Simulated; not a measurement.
# GeOsO3: one candidate structure

Where does GeOsO3 go from the start given, cubic perovskite type (Pm-3m, No. 221)?

Program: an electronic-structure code. Level of theory: DFT PBE, scalar-relativistic, plane waves, PAW. These are calculated values, not measurements.

### Step 1. The structure to begin with

The structure is cubic, space group Pm-3m (No. 221). The conventional cell has a = 3.706 Å, b = 3.706 Å, c = 3.706 Å, α = 90.00°, β = 90.00°, γ = 90.00°. Around Ge (site symmetry m-3m) lie 12 O at 2.62 Å. Around Os (site symmetry m-3m) lie 6 O at 1.85 Å. O (site symmetry 4/mmm) is surrounded by 2 Os at 1.85 Å and 4 Ge at 2.62 Å.

Coordinates:

```
CELL_PARAMETERS angstrom
3.70594 0.00000 0.00000
0.00000 3.70594 0.00000
0.00000 0.00000 3.70594
ATOMIC_POSITIONS crystal
Ge 0.00000 0.00000 0.00000
Os 0.50000 0.50000 0.50000
O 0.00000 0.50000 0.50000
O 0.50000 0.00000 0.50000
O 0.50000 0.50000 0.00000
```

### Step 2. Quick check of gap, pressure and forces

input.yaml reads:

```yaml
crystal:
  lattice:
    - [3.7059430215, 0.0, 0.0]
    - [0.0, 3.7059430215, 0.0]
    - [0.0, 0.0, 3.7059430215]
  atoms:
    - { symbol: Ge, position: [0.0, 0.0, 0.0] }
    - { symbol: Os, position: [0.5, 0.5, 0.5], spin: 1.0 }
    - { symbol: O, position: [0.0, 0.5, 0.5] }
    - { symbol: O, position: [0.5, 0.0, 0.5] }
    - { symbol: O, position: [0.5, 0.5, 0.0] }
basis:
  ecutwfc: 420
kpoints:
  mp_grid: { grid: [6, 6, 6] }
hamiltonian:
  xc: pbe
scf:
  occupations: { method: gaussian, width: 0.1 }
  lower_state_search: "off"
output:
  forces: true
  stress: true
  eigenvalues: true
  populations: true
magnetization:
  spin_polarized: true
```

The run is started by

```bash
> dft run input.yaml --threads 1 --pin off --max-ram 2560MiB --backend cpu --events-out ev --progress --plain --runs-dir out
```

Log (excerpt; [...] marks lines left out):

```text
[...]
SCF converged after 17 iterations
Magnetization: -0.0000 μB (24.0000 up, 24.0000 down)
Absolute magnetization: 0.0000 μB (∫|ρ↑−ρ↓|, with the PAW one-centre terms)
Spin contamination: 0.0000 ħ² per cell (⟨S²⟩ above its minimum at these occupations)
Per-site moments (μB) at R_I (Å): [(-1.598045014388469e-6, 1.0809551944923654), (-3.5592751153851555e-7, 0.764350748184375), (2.754865341559941e-7, 0.764350748184375), (2.754865340506947e-7, 0.764350748184375), (2.7548653390491744e-7, 0.764350748184375)]
Free energy (F): -17375.702602 eV
[...]
E sigma→0 (E₀):  -17375.693536 eV
Entropy (-TS):   -0.018133 eV (-3.627 meV/atom)
Fermi energy:    16.321125 eV
[...]
  atom   2  Os     0.00000000     0.00000000     0.00000000
  atom   3  O      0.00000000    -0.00000000    -0.00000000
  atom   4  O      0.00000000    -0.00000000     0.00000000
  atom   5  O     -0.00000000    -0.00000000    -0.00000000
[...]
--- Stress (GPa, compression-positive) ---
       50.824330      -0.000000       0.000000
       -0.000000      50.824330       0.000000
        0.000000       0.000000      50.824330
  P = ⅓ Tr σ = 50.8243 GPa (508.243 kbar)
--- Band table (eV; the first three rows and the last of 40) ---
[...]
--- Löwdin populations: 5 sites ---
  site symbol       q [e]    m [muB]
     0     Ge     13.3620    -0.0000
     1     Os     14.5061    -0.0000
     2      O      6.6483     0.0000
     3      O      6.6483     0.0000
     4      O      6.6483     0.0000
  spilling = 0.003895 (of n_electrons = 48.000000)
```

Run time: 7 s. Hardware: 1 thread of Arm Neoverse V2, shared host; peak memory 0.33 GiB.

By site:

```tsv
atom	Löwdin electrons
Ge1	13.36
Os2	14.51
O3	6.65
O4	6.65
O5	6.65
```

The Löwdin counts miss 0.19 of the 48 electrons, which the atomic orbitals do not span, so they are no charges.

The probe gives pressure 50.8 GPa, largest force 0.00 eV/Å, gap on this mesh none (metal). Stress or forces are large, so a loose relaxation on a coarse mesh comes first.

[end of part 1 of 3]
